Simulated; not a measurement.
# AlFH5NSSi: vertical energies of changing the electron count

What does it cost to change the electron count of AlFH5NSSi? Aim: vertical energies of changing the electron count, for AlFH5NSSi, run from a script. SMILES: F[SiH](S)[NH][AlH2].

Computed with the Python package of the program. Level of theory: PBE0/def2-SVPD.

### Step 1. Starting point

Bond lengths: F1–Si2 1.704 Å, Si2–S3 2.118 Å, Si2–N4 1.789 Å, N4–Al5 1.881 Å, Si2–H6 1.476 Å, S3–H7 1.401 Å, N4–H8 1.079 Å, Al5–H9 1.653 Å, Al5–H10 1.582 Å. Angles: F1–Si2–S3 106.8°, F1–Si2–N4 111.9°, F1–Si2–H6 110.2°, S3–Si2–N4 107.2°, S3–Si2–H6 109.7°, N4–Si2–H6 110.8°, Si2–S3–H7 94.7°, Si2–N4–Al5 109.6°, Si2–N4–H8 104.5°, Al5–N4–H8 104.1°, N4–Al5–H9 121.5°, N4–Al5–H10 119.9°, H9–Al5–H10 118.4°.

The script holds or builds the structure itself.

### Step 2. The code

Contents of run_ip.py:

```python
import dft as az
from ase import Atoms

SETTINGS = {
    "basis_set": "def2-SVPD",
    "xc": "pbe0",
}


def energy(molecule, charge=0, unpaired=0):
    calc = (
        molecule.calculation()
        .basis(gaussian=SETTINGS["basis_set"])
        .functional(SETTINGS["xc"])
    )
    if charge:
        calc = calc.charge(charge)
    if unpaired:
        calc = calc.spin("collinear", total=unpaired)
    report = calc.run(threads=1).report
    if report["published_state_doubts"]:
        print("  doubts:", report["published_state_doubts"])
    return report["free_energy_ev"]

atoms = Atoms(["F", "Si", "S", "N", "Al", "H", "H", "H", "H", "H"], positions=[
    (-0.7645, -2.6274, 0.1472),
    (-0.1959, -1.0541, 0.4713),
    (1.8948, -1.2078, 0.7714),
    (-0.4516, 0.047, -0.9159),
    (-0.1749, 1.8256, -0.3707),
    (-0.8369, -0.5211, 1.6898),
    (2.163, -1.6789, -0.52),
    (-1.5119, -0.0054, -1.1115),
    (-0.9343, 2.4506, 0.9575),
    (0.8953, 2.7204, -1.1162),
])
mol = az.Crystal.molecule_from_ase(atoms)

parent = energy(mol, 0, 0)
cation = energy(mol, 1, 1)
print(f"E(N)   = {parent:.5f} eV")
print(f"E(N-1) = {cation:.5f} eV  (1 unpaired)")
print(f"vertical ionisation energy {cation - parent:.3f} eV")
anion = energy(mol, -1, 1)
print(f"E(N+1) = {anion:.5f} eV  (1 unpaired)")
print(f"vertical electron affinity {parent - anion:.3f} eV" + ("" if anion < parent else " (unbound in this basis)"))
print(f"fundamental gap IP - EA = {cation + anion - 2 * parent:.3f} eV")
```

### Step 3. The input behind the calls

The engine receives this input (first run):

```yaml
crystal:
  periodic: [false, false, false]
  atoms:
    - { symbol: F, position_ang: [-0.7645, -2.6274, 0.1472] }
    - { symbol: Si, position_ang: [-0.1959, -1.0541, 0.4713] }
    - { symbol: S, position_ang: [1.8948, -1.2078, 0.7714] }
    - { symbol: "N", position_ang: [-0.4516, 0.047, -0.9159] }
    - { symbol: Al, position_ang: [-0.1749, 1.8256, -0.3707] }
    - { symbol: H, position_ang: [-0.8369, -0.5211, 1.6898] }
    - { symbol: H, position_ang: [2.163, -1.6789, -0.52] }
    - { symbol: H, position_ang: [-1.5119, -0.0054, -1.1115] }
    - { symbol: H, position_ang: [-0.9343, 2.4506, 0.9575] }
    - { symbol: H, position_ang: [0.8953, 2.7204, -1.1162] }
basis:
  gaussian:
    orbitals: def2-SVPD
hamiltonian:
  xc: pbe0
```

### Step 4. The run

Launch:

```bash
$ python run_ip.py
```

What it wrote:

```text
E(N)   = -29576.01982 eV
E(N-1) = -29566.25128 eV  (1 unpaired)
vertical ionisation energy 9.769 eV
E(N+1) = -29576.45334 eV  (1 unpaired)
vertical electron affinity 0.434 eV
fundamental gap IP - EA = 9.335 eV
```

Wall time 56 s (1 thread of Arm Neoverse V2, shared host); peak memory 0.65 GiB.

### Step 5. Inputs of later runs

The engine's inputs for the other runs:

Run 2, against run 1:

```diff
@@ -18,0 +19,4 @@
+magnetization:
+  spin_polarized: true
+  initial_magnetization: 1.0
+total_charge: 1.0
```

Run 3, against run 1:

```diff
@@ -18,0 +19,4 @@
+magnetization:
+  spin_polarized: true
+  initial_magnetization: 1.0
+total_charge: -1.0
```

### Step 6. Run by run

One row for each of the 3 runs:

```
run                system  unpaired or total moment  energy (eV)  <S²>  SCF cycles  CPU time (s)
  1             AlFH5NSSi                   not set  -29576.0198  0.00          16           5.6
  2  AlFH5NSSi, charge +1                         1  -29566.2513  0.76          45            35
  3  AlFH5NSSi, charge -1                         1  -29576.4533  0.76          24            15
```

Totals carry meaning only in balanced differences at one level of theory.

### Step 7. What came out

```
                  quantity     value
vertical ionisation energy  9.769 eV
vertical electron affinity  0.434 eV
             runs compared         3
```

**Reading.** The ionisation energy is a difference of two total energies at the neutral geometry. The anion lies below the neutral molecule at this geometry. At this unrelaxed geometry removing an electron costs 9.77 eV and adding one releases 0.43 eV. The geometry is a force-field or estimated start, not a minimum of this method, and the basis set is short of its limit. All parts are taken at fixed geometry, without zero-point energy. At an unrelaxed start these energies can be a whole eV from those at the minimum, and a small affinity can change sign.
